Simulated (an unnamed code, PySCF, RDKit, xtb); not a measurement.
# C2H5F3Si: a search for the lowest isomer

Given the formula C2H5F3Si and nothing else, which arrangement of the atoms is the most stable in the gas at 298.15 K, and what are its properties?

The funnel: GFN2-xTB relaxations, single points with a density functional, relaxations at PBE0-D3(BJ)/def2-SVP, harmonic vibrations, and a last energy at a higher level. All values are calculated.

6 further runs of the same task are left out: 6 set aside as unsound or not needed.

## (1) Drawing up candidates

All bonding patterns within simple valence rules are listed by program: one Lewis structure each, at most two rings and one unusual centre or charged pair. O–O, O–halogen and N–halogen bonds and N–N–N chains are not drawn. That gives 15 candidates.

c035 FC(F)[C@H](F)[SiH3]; c078 C[Si](F)(F)CF; c214 FC[C@H](F)[SiH2]F; c330 FCC(F)(F)[SiH3]; c405 FCC[SiH](F)F; c411 CC[Si](F)(F)F; c412 FC(F)(F)C[SiH3]; c659 C[SiH2]C(F)(F)F; c691 F[SiH2]CC(F)F; c771 FC[SiH](F)CF; c821 FC[SiH2]C(F)F; c841 C[Si@H](F)C(F)F; c888 [CH2+][Si-](C)(F)(F)F; c944 C[C@H](F)[SiH](F)F; c964 CC(F)(F)[SiH2]F.

Candidates are built by distance geometry, with a force field where one applies, in up to four conformers (letters a to d). 2 starts with atoms placed at random are added, to find patterns that the rules miss.

**Question.** With final energies at CCSD(T)/def2-SVP + MP2/def2-TZVPP - MP2/def2-SVP, which structure will this search put lowest in free energy, and by what margin?

| quantity | value |
| --- | --- |
| lowest structure found | CC[Si](F)(F)F, singlet, Cs |
| next finalist | FCC[SiH](F)F, singlet, 55.7 kcal/mol higher in G |
| share at equilibrium, among the finalists | 100.0 % |
| harmonic wavenumbers, lowest and highest (PBE0-D3(BJ)/def2-SVP) | 49 and 3161 cm⁻¹ |
| rotational constants, same geometry | 0.125, 0.06815, 0.06746 cm⁻¹ |
| dipole moment (PBE0/def2-SVPD) | 2.86 D |
| HOMO energy (PBE0/def2-SVPD) | -9.69 eV |
| LUMO energy (PBE0/def2-SVPD) | 0.16 eV |
| HOMO–LUMO gap (PBE0/def2-SVPD) | 9.85 eV |
| lowest excitation (TD-CAM-B3LYP/def2-SVPD) | 8.78 eV (f = 0.019) |
| strongest of the states computed, same level | 9.55 eV (f = 0.124) |
| lowest triplet excitation, same level, Tamm-Dancoff | 8.46 eV |
| vertical ionisation energy | 11.94 eV |
| vertical electron affinity | -1.37 eV (unbound: the value depends on the basis) |
| vertical triplet less singlet | +8.46 eV |

The lowest structure found is `CC[Si](F)(F)F`. The margin of 55.7 kcal/mol over the next finalist is beyond the usual error of the last level; it says nothing of structures that weren't ranked. GFN2-xTB, HF/STO-3G, r2SCAN-D4/def2-SVP, PBE0-D3(BJ)/def2-SVP, HF/def2-SVP and MP2/def2-SVP already put its bonding pattern lowest among the structures in one piece. Lowest found is not proven lowest: the search is finite, and each finalist counts with one conformer. Patterns outside the rules of the enumeration were met only by chance.
